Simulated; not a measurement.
# Re2F: one candidate structure

Where does Re2F go from the start given, anti-rutile type (P4_2/mnm, No. 136)?

Program: an electronic-structure code. Level of theory: DFT PBE, scalar-relativistic, plane waves, PAW. These are calculated values, not measurements.

## (1) Starting point

Symmetry: P4_2/mnm, No. 136, tetragonal system. The conventional cell has a = 5.063 Å, b = 5.063 Å, c = 3.261 Å, α = 90.00°, β = 90.00°, γ = 90.00°. Re (site symmetry m2m) has 3 F at 2.14 to 2.19 Å as nearest neighbours. F (site symmetry mmm) is surrounded by 6 Re at 2.14 to 2.19 Å.

Coordinates:

```cif
data_structure
_symmetry_space_group_name_H-M 'P4_2/mnm'
_symmetry_Int_Tables_number 136
_cell_length_a 5.0633
_cell_length_b 5.0633
_cell_length_c 3.2613
_cell_angle_alpha 90.000
_cell_angle_beta 90.000
_cell_angle_gamma 90.000
_cell_volume 83.61
loop_
_atom_site_label
_atom_site_type_symbol
_atom_site_symmetry_multiplicity
_atom_site_Wyckoff_symbol
_atom_site_fract_x
_atom_site_fract_y
_atom_site_fract_z
_atom_site_occupancy
Re1 Re 4 f 0.30600 0.30600 0.00000 1
F1 F 2 a 0.00000 0.00000 0.00000 1
```

## (2) A first look at the start

The input, input.yaml:

```yaml
crystal:
  lattice:
    - [5.0632938689, 0.0, 0.0]
    - [0.0, 5.0632938689, 0.0]
    - [0.0, 0.0, 3.2612726509]
  atoms:
    - { symbol: Re, position: [0.306, 0.306, 0.0], spin: 1.0 }
    - { symbol: Re, position: [0.194, 0.806, 0.5], spin: 1.0 }
    - { symbol: Re, position: [0.694, 0.694, 0.0], spin: 1.0 }
    - { symbol: Re, position: [0.806, 0.194, 0.5], spin: 1.0 }
    - { symbol: F, position: [0.0, 0.0, 0.0] }
    - { symbol: F, position: [0.5, 0.5, 0.5] }
basis:
  ecutwfc: 420
kpoints:
  mp_grid: { grid: [4, 4, 6] }
hamiltonian:
  xc: pbe
scf:
  occupations: { method: gaussian, width: 0.1 }
  lower_state_search: "off"
output:
  forces: true
  stress: true
  eigenvalues: true
  populations: true
magnetization:
  spin_polarized: true
```

Started as:

```sh
$ dft run input.yaml --threads 1 --pin off --max-ram 2560MiB --backend cpu --events-out ev --progress --plain --runs-dir out
```

Output, shortened:

```text
Warning: RAYON_NUM_THREADS=1 ignored (pool sized by the plan → 1); use --threads N
[...]
Pseudopotentials: kind: paw
Pseudopotential: Re, paw, valence charge 15, recommended cutoff 420 eV (normal), Re.paw
Pseudopotential: F, paw, valence charge 7, recommended cutoff 420 eV (normal), F.paw
Functional definition: PBE
[...]
Crystal: 6 atoms, lattice volume = 83.609 Å³
Basis set: ecut = 420 eV, 1623 PW (Γ), exchange–correlation on 72×72×48 points (8 copies of the dense FFT grid, shifted against one another)
Bands: 47, of which v1, the nominal top of the filled ones, is band 37 counted from 1 (36 counted from 0)
Symmetry: 16 space group operations
Space group: P42/mnm (ITA 136), of the structure as read, at distance tolerance 4.4e-5 Å
Magnetic group: BNS 136.495 (UNI 1155), of the structure as read, at distance tolerance 4.4e-5 Å
k-points: 24 of 96
[...]
WARN: the starting moments were not kept: the SCF closed with an absolute magnetisation of 1.2e-5 μB, where they sum to 4 μB in size (4 sites). That is at most 0.1 of that sum. Measured as dr2_m measures the in/out step, that magnetisation stands 1.2e-11 eV from none, at or under the [...]
--- Forces (eV/Å), atoms counted from 1 ---
  atom   1  Re     0.11972331     0.11972331     0.00000000
  atom   2  Re    -0.11972331     0.11972331     0.00000000
  atom   3  Re    -0.11972331    -0.11972331     0.00000000
  atom   4  Re     0.11972331    -0.11972331     0.00000000
  atom   5  F      0.00000000     0.00000000     0.00000000
  atom   6  F      0.00000000    -0.00000000     0.00000000
[...]
--- Stress (GPa, compression-positive) ---
       -1.799161       0.000000       0.000000
        0.000000      -1.799161       0.000000
        0.000000       0.000000      15.563844
  P = ⅓ Tr σ = 3.9885 GPa (39.885 kbar)
--- Band table (eV; the first three rows and the last of 48) ---
[...]
--- Löwdin populations: 6 sites ---
  site symbol       q [e]    m [muB]
     0     Re     14.6775     0.0000
     1     Re     14.6775     0.0000
     2     Re     14.6775     0.0000
     3     Re     14.6775     0.0000
     4      F      7.3406     0.0000
     5      F      7.3406     0.0000
  spilling = 0.008227 (of n_electrons = 74.000000)
```

Run time: 20 s. Hardware: 1 thread of Arm Neoverse V1, shared host; peak memory 0.42 GiB.

Per atom:

```csv
atom,Löwdin electrons
Re1,14.68
Re2,14.68
Re3,14.68
Re4,14.68
F5,7.34
F6,7.34
```

The Löwdin counts miss 0.61 of the 74 electrons, which the atomic orbitals do not span, so they are no charges.

Read-out: pressure 4.0 GPa, largest force 0.17 eV/Å, gap on this mesh none (metal). By this gap the next run takes a mesh of 8×8×12.

(Part 1 of 3 ends here.)
